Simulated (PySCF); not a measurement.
# MP2/def2-SVP run of C2H9SSi+ (SMILES C[S+](C)[SiH3])

Aim: the vertical ionisation energy of C2H9SSi+ at MP2/def2-SVP, from 2 runs. Input form: a Python script.

The results are computed with PySCF 2.14.0.

### 1 The system as given

The species is C2H9SSi+ (13 atoms), meant as a singlet with charge +1. SMILES: `C[S+](C)[SiH3]`. The coordinates come from a GFN2-xTB relaxation.

Bond lengths: C1–S2 1.814 Å, S2–C3 1.814 Å, S2–Si4 2.312 Å, C1–H5 1.087 Å, C1–H6 1.086 Å, C1–H7 1.086 Å, C3–H8 1.087 Å, C3–H9 1.085 Å, C3–H10 1.086 Å, Si4–H11 1.461 Å, Si4–H12 1.455 Å, Si4–H13 1.454 Å. Some angles: C1–S2–C3 100.3°, C1–S2–Si4 101.3°, C3–S2–Si4 101.3°, S2–C1–H5 108.1°, S2–C1–H6 107.8°, S2–C1–H7 110.8°, S2–C3–H8 108.1°, S2–C3–H9 107.9°, S2–C3–H10 110.8°, S2–Si4–H11 100.1°.

### 2 A single-point energy at MP2/def2-SVP

Contents of calc.py:

```python
# C[S+](C)[SiH3]
from pyscf import gto, scf, mp

mol = gto.Mole()
mol.atom = [
    ('C', (-0.295960, 1.637980, -0.179200)),
    ('S', (0.681720, 0.171980, -0.611020)),
    ('C', (1.280650, -0.312820, 1.031440)),
    ('Si', (-0.980980, -1.394850, -0.967850)),
    ('H', (0.387810, 2.411290, 0.160490)),
    ('H', (-0.799610, 1.978630, -1.078590)),
    ('H', (-1.018580, 1.405240, 0.596720)),
    ('H', (1.979070, 0.446510, 1.373290)),
    ('H', (1.804660, -1.257950, 0.929230)),
    ('H', (0.455630, -0.408930, 1.730330)),
    ('H', (-1.743950, -1.246380, 0.268810)),
    ('H', (-1.584180, -0.837150, -2.168300)),
    ('H', (-0.166270, -2.593550, -1.085350)),
]
mol.basis = 'def2-svp'
mol.max_memory = 1860
mol.charge = 1
mol.spin = 0
mol.verbose = 3
mol.build()

mf = scf.RHF(mol)
mf.conv_tol = 1e-10
mf.kernel()
if not mf.converged:
    mf = mf.newton().run(mf.mo_coeff, mf.mo_occ)

pt = mp.MP2(mf, frozen=12).run()
e_final = pt.e_tot
print('E(%s) = %.9f' % ('MP2', e_final))
```

The run is started by

```sh
OMP_NUM_THREADS=1 python calc.py
```

Log:

```text
converged SCF energy = -766.926233417831
E(RMP2) = -767.449383966729  E_corr = -0.523150548897955
E(SCS-RMP2) = -767.460794761912  E_corr = -0.534561344081275
E(MP2) = -767.449383967
```

Wall time 3.9 s (1 thread of Arm Neoverse V1, shared host); peak memory 0.31 GiB.

### 3 Doublet [C2H9SSi]2+ at the same level

Contents of calc.py:

```python
from pyscf import gto, mp

mol = gto.M(
    atom='''
C     -0.559283     3.095334    -0.338639
S      1.288264     0.324995    -1.154660
C      2.420078    -0.591144     1.949139
Si    -1.853784    -2.635884    -1.828971
H      0.732855     4.556678     0.303282
H     -1.511044     3.739069    -2.038240
H     -1.924837     2.655519     1.127637
H      3.739900     0.843782     2.595142
H      3.410313    -2.377181     1.755990
H      0.861016    -0.772766     3.269850
H     -3.295588    -2.355317     0.507977
H     -2.993666    -1.581984    -4.097493
H     -0.314205    -4.901099    -2.051014
''',
    unit='bohr',
    basis='def2-svp',
    max_memory=1860,
    charge=2,
    verbose=3,
    spin=1,
)

myscf = mol.UHF()
myscf.conv_tol = 1e-10
myscf.kernel()
if not myscf.converged:
    myscf = myscf.newton().run(myscf.mo_coeff, myscf.mo_occ)

pt = mp.MP2(myscf, frozen=12).run()
e_final = pt.e_tot
print(f'total energy: {e_final:.8f} hartree')
```

The run is started by

```sh
OMP_NUM_THREADS=1 python calc.py
```

Log:

```text
converged SCF energy = -766.365871578131  <S^2> = 0.76134356  2S+1 = 2.0113116
E(UMP2) = -766.861067412022  E_corr = -0.495195833891837
E(SCS-UMP2) = -766.872720824244  E_corr = -0.50684924611284
total energy: -766.86106741 hartree
```

Wall time 7.5 s (1 thread of Arm Neoverse V1, shared host); peak memory 0.32 GiB.

### 4 Results

Level: MP2/def2-SVP, 12 core orbitals frozen.

| quantity | value |
| --- | --- |
| singlet C2H9SSi+: total energy | -767.44938 Eh |
| singlet C2H9SSi+: HOMO energy (Hartree–Fock orbitals) | -16.67 eV |
| singlet C2H9SSi+: LUMO energy (Hartree–Fock orbitals) | -1.97 eV |
| singlet C2H9SSi+: HOMO–LUMO gap (Hartree–Fock orbitals) | 14.70 eV |
| singlet C2H9SSi+: correlation energy (12 core orbitals frozen) | -523.2 mEh |
| doublet [C2H9SSi]2+: total energy | -766.86107 Eh |
| doublet [C2H9SSi]2+: HOMO energy (Hartree–Fock orbitals) (highest over α and β) | -23.72 eV |
| doublet [C2H9SSi]2+: LUMO energy (Hartree–Fock orbitals) (lowest over α and β) | -13.82 eV |
| doublet [C2H9SSi]2+: correlation energy (12 core orbitals frozen) | -495.2 mEh |
| doublet [C2H9SSi]2+: ⟨S²⟩ of the reference determinant | 0.761 |
| vertical ionisation energy (to the doublet dication) | 16.009 eV |

**Reading.** The vertical ionisation energy comes to 16.01 eV (369 kcal/mol). Mulliken charges (singlet C2H9SSi+) of the mean-field density run from -0.13 on S2 to +0.69 on Si4; they depend strongly on the basis. Mulliken charges (doublet [C2H9SSi]2+) of the mean-field density run from -0.15 on C3 to +0.65 on Si4.
